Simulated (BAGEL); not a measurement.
**Mg2O2 ((MgO)2 ring) at HF/def2-SVPD (density fitting with qzvpp-jkfit)**

Aim: the vertical electron affinity of Mg2O2 ((MgO)2 ring) at HF/def2-SVPD (density fitting with qzvpp-jkfit), from 2 runs. 

Program for the calculation: BAGEL 1.2.2.

## 1. Starting point

Mg2O2 has 4 atoms, charge 0, and is taken as a singlet. The shape comes from GFN2-xTB, which is rough for such elements, and wasn't checked as a minimum.

Bond lengths: Mg1–O2 1.849 Å, O2–Mg3 1.852 Å, Mg1–O4 1.852 Å, Mg3–O4 1.849 Å. Angles: Mg1–O2–Mg3 87.1°, O2–Mg1–O4 92.9°, O2–Mg3–O4 92.9°, Mg1–O4–Mg3 87.1°.

## 2. The energy at HF/def2-SVPD (density fitting with qzvpp-jkfit)

Input file calc.json:

```json
{ "bagel": [

{
  "title": "molecule",
  "basis": "def2-svpd.json",
  "df_basis": "qzvpp-jkfit",
  "angstrom": "true",
  "geometry": [
    { "atom": "Mg", "xyz": [      -0.639390,      -0.699190,      -0.853290 ] },
    { "atom": "O", "xyz": [       1.155900,      -0.343360,      -0.587580 ] },
    { "atom": "Mg", "xyz": [       0.639430,       0.699280,       0.853240 ] },
    { "atom": "O", "xyz": [      -1.155940,       0.343270,       0.587640 ] }
  ]
},

{ "title": "hf" },

{ "title": "print", "file": "orbitals.molden", "orbitals": "true" }

]}
```

The basis set def2-SVPD is read from a file made from the Basis Set Exchange's data (not shown).

On the command line:

```sh
$ BAGEL_NUM_THREADS=1 BAGEL calc.json > calc.out
```

The program printed:

```text
* using 1 threads per process

  ===============================================================
  ===============================================================

  *** Geometry ***

  { "atom" : "Mg", "xyz" : [     -1.208272,     -1.321278,     -1.612484 ] },
  { "atom" : "O", "xyz" : [      2.184334,     -0.648856,     -1.110365 ] },
  { "atom" : "Mg", "xyz" : [      1.208348,      1.321448,      1.612390 ] },
  { "atom" : "O", "xyz" : [     -2.184410,      0.648686,      1.110479 ] },

  Number of auxiliary basis functions:      378

  Since a DF basis is specified, we compute 2- and 3-index integrals:
    o Being stored without compression. Storage requirement is 0.023 GB

  Number of basis functions:       88
  Number of electrons      :       40

    * METHOD: MOLECULE                             0.14

  *** RHF ***

  === Nuclear Repulsion ===
   152.3028738362

      * DIIS with orbital gradients will be used.

  === RHF iteration (def2-svpd.json) ===
      0       -548.10403914          0.03693045           0.04
      1       -546.72221037          0.07255401           0.04
      2       -548.68557634          0.00497816           0.04
      3       -548.69702685          0.00191199           0.04
      4       -548.69919575          0.00061893           0.04
      5       -548.69953524          0.00011408           0.04
      6       -548.69955393          0.00001830           0.04
      7       -548.69955424          0.00001140           0.04
      8       -548.69955429          0.00000382           0.04
      9       -548.69955430          0.00000073           0.04
     10       -548.69955430          0.00000033           0.04
     11       -548.69955430          0.00000014           0.04
     12       -548.69955430          0.00000004           0.04
     13       -548.69955430          0.00000002           0.04
     14       -548.69955430          0.00000001           0.04
     15       -548.69955430          0.00000000           0.04
    * SCF iteration converged.

    * Permanent dipole moment:
           (   -0.000208,    -0.000385,     0.000230) a.u.

    * METHOD: HF                                   0.72

    * METHOD: PRINT                                0.02

  ===============================================================
```

Run time: 1 s. Hardware: 1 thread of Arm Neoverse V1, shared host; peak memory 0.092 GiB.

## 3. The doublet anion at the same level

Input file job.json:

```json
{ "bagel" : [

{
  "title" : "molecule",
  "basis" : "def2-svpd.json",
  "df_basis" : "qzvpp-jkfit",
  "angstrom" : true,
  "geometry" : [
    { "atom" : "Mg", "xyz" : [      -0.639390,      -0.699190,      -0.853290 ] },
    { "atom" : "O", "xyz" : [       1.155900,      -0.343360,      -0.587580 ] },
    { "atom" : "Mg", "xyz" : [       0.639430,       0.699280,       0.853240 ] },
    { "atom" : "O", "xyz" : [      -1.155940,       0.343270,       0.587640 ] }
  ]
},

{ "title" : "uhf", "charge" : -1, "nopen" : 1 },

{ "title" : "print", "file" : "orbitals.molden", "orbitals" : true }

]}
```

The basis set def2-SVPD is read from a file made from the Basis Set Exchange's data (not shown).

On the command line:

```sh
$ BAGEL_NUM_THREADS=1 BAGEL job.json > job.out
```

The program printed:

```text
* using 1 threads per process

  ===============================================================
  ===============================================================

  *** Geometry ***

  { "atom" : "Mg", "xyz" : [     -1.208272,     -1.321278,     -1.612484 ] },
  { "atom" : "O", "xyz" : [      2.184334,     -0.648856,     -1.110365 ] },
  { "atom" : "Mg", "xyz" : [      1.208348,      1.321448,      1.612390 ] },
  { "atom" : "O", "xyz" : [     -2.184410,      0.648686,      1.110479 ] },

  Number of auxiliary basis functions:      378

  Since a DF basis is specified, we compute 2- and 3-index integrals:
    o Being stored without compression. Storage requirement is 0.023 GB

  Number of basis functions:       88
  Number of electrons      :       40

    * METHOD: MOLECULE                             0.14

  *** Open-shell HF ***

  === Nuclear Repulsion ===
   152.3028738362

      * DIIS with orbital gradients will be used.

  === UHF iteration (def2-svpd.json) ===
      0       -547.98167861          0.07690774           0.09
      1       -543.12632106          0.21624514           0.08
      2       -544.56725428          0.14995275           0.08
      3       -548.66103419          0.01500220           0.08
      4       -548.71351398          0.00425084           0.08
      5       -548.72072375          0.00181292           0.08
      6       -548.72245077          0.00089493           0.08
      7       -548.72306086          0.00027952           0.08
      8       -548.72323294          0.00010572           0.08
      9       -548.72330968          0.00009945           0.08
     10       -548.72341915          0.00006748           0.08
     11       -548.72346152          0.00004423           0.08
     12       -548.72346614          0.00001459           0.09
     13       -548.72346854          0.00001329           0.09
     14       -548.72346903          0.00000301           0.09
     15       -548.72346919          0.00000264           0.09
     16       -548.72346945          0.00000150           0.08
     17       -548.72346956          0.00000081           0.09
     18       -548.72346961          0.00000038           0.09
     19       -548.72346962          0.00000025           0.09
     20       -548.72346962          0.00000013           0.09
     21       -548.72346962          0.00000012           0.09
     22       -548.72346962          0.00000012           0.08
     23       -548.72346962          0.00000011           0.09
     24       -548.72346962          0.00000010           0.09
     25       -548.72346962          0.00000008           0.08
     26       -548.72346962          0.00000009           0.09
     27       -548.72346962          0.00000008           0.09
     28       -548.72346962          0.00000008           0.08
     29       -548.72346962          0.00000008           0.09
     30       -548.72346962          0.00000008           0.09
     31       -548.72346962          0.00000008           0.09
     32       -548.72346962          0.00000007           0.08
     33       -548.72346962          0.00000008           0.09
     34       -548.72346962          0.00000007           0.09
     35       -548.72346962          0.00000007           0.09
     36       -548.72346962          0.00000007           0.08
     37       -548.72346962          0.00000007           0.09
     38       -548.72346962          0.00000007           0.09
     39       -548.72346962          0.00000007           0.09
     40       -548.72346962          0.00000007           0.08
     41       -548.72346962          0.00000007           0.08
     42       -548.72346962          0.00000008           0.08
     43       -548.72346962          0.00000008           0.08
     44       -548.72346962          0.00000008           0.08
     45       -548.72346962          0.00000008           0.09
     46       -548.72346962          0.00000008           0.09
     47       -548.72346962          0.00000008           0.09
     48       -548.72346962          0.00000007           0.09
     49       -548.72346962          0.00000008           0.09
     50       -548.72346962          0.00000008           0.09
     51       -548.72346962          0.00000007           0.09
     52       -548.72346962          0.00000007           0.09
     53       -548.72346962          0.00000006           0.09
     54       -548.72346962          0.00000007           0.09
     55       -548.72346962          0.00000006           0.09
     56       -548.72346962          0.00000006           0.09
     57       -548.72346962          0.00000005           0.09
     58       -548.72346962          0.00000004           0.09
     59       -548.72346962          0.00000004           0.08
     60       -548.72346962          0.00000002           0.08
     61       -548.72346962          0.00000002           0.08
     62       -548.72346962          0.00000002           0.08
     63       -548.72346962          0.00000001           0.09
     64       -548.72346962          0.00000001           0.09
    * SCF iteration converged.

    * S^2 (UHF) is 0.8545

    * Permanent dipole moment:
           (    0.001894,     0.002536,     0.003444) a.u.

    * METHOD: UHF                                  5.68

    * METHOD: PRINT                                0.02

  ===============================================================
```

Run time: 6 s. Hardware: 1 thread of Arm Neoverse V1, shared host; peak memory 0.092 GiB.

## 4. Results

At HF/def2-SVPD (density fitting with qzvpp-jkfit):

```
                                         quantity          value
                      singlet Mg2O2: total energy  -548.69955 Eh
                     singlet Mg2O2: dipole moment         0.00 D
                       singlet Mg2O2: HOMO energy       -8.71 eV
                       singlet Mg2O2: LUMO energy       -0.50 eV
                     singlet Mg2O2: HOMO–LUMO gap        8.21 eV
                      doublet anion: total energy  -548.72347 Eh
                              doublet anion: ⟨S²⟩          0.855
vertical electron affinity (to the doublet anion)       0.651 eV
```

In words: At fixed nuclei the extra electron is bound by 0.65 eV (15.0 kcal/mol). ⟨S²⟩ (doublet anion) is 0.85 where a pure doublet has 0.75: the reference is spin-contaminated.
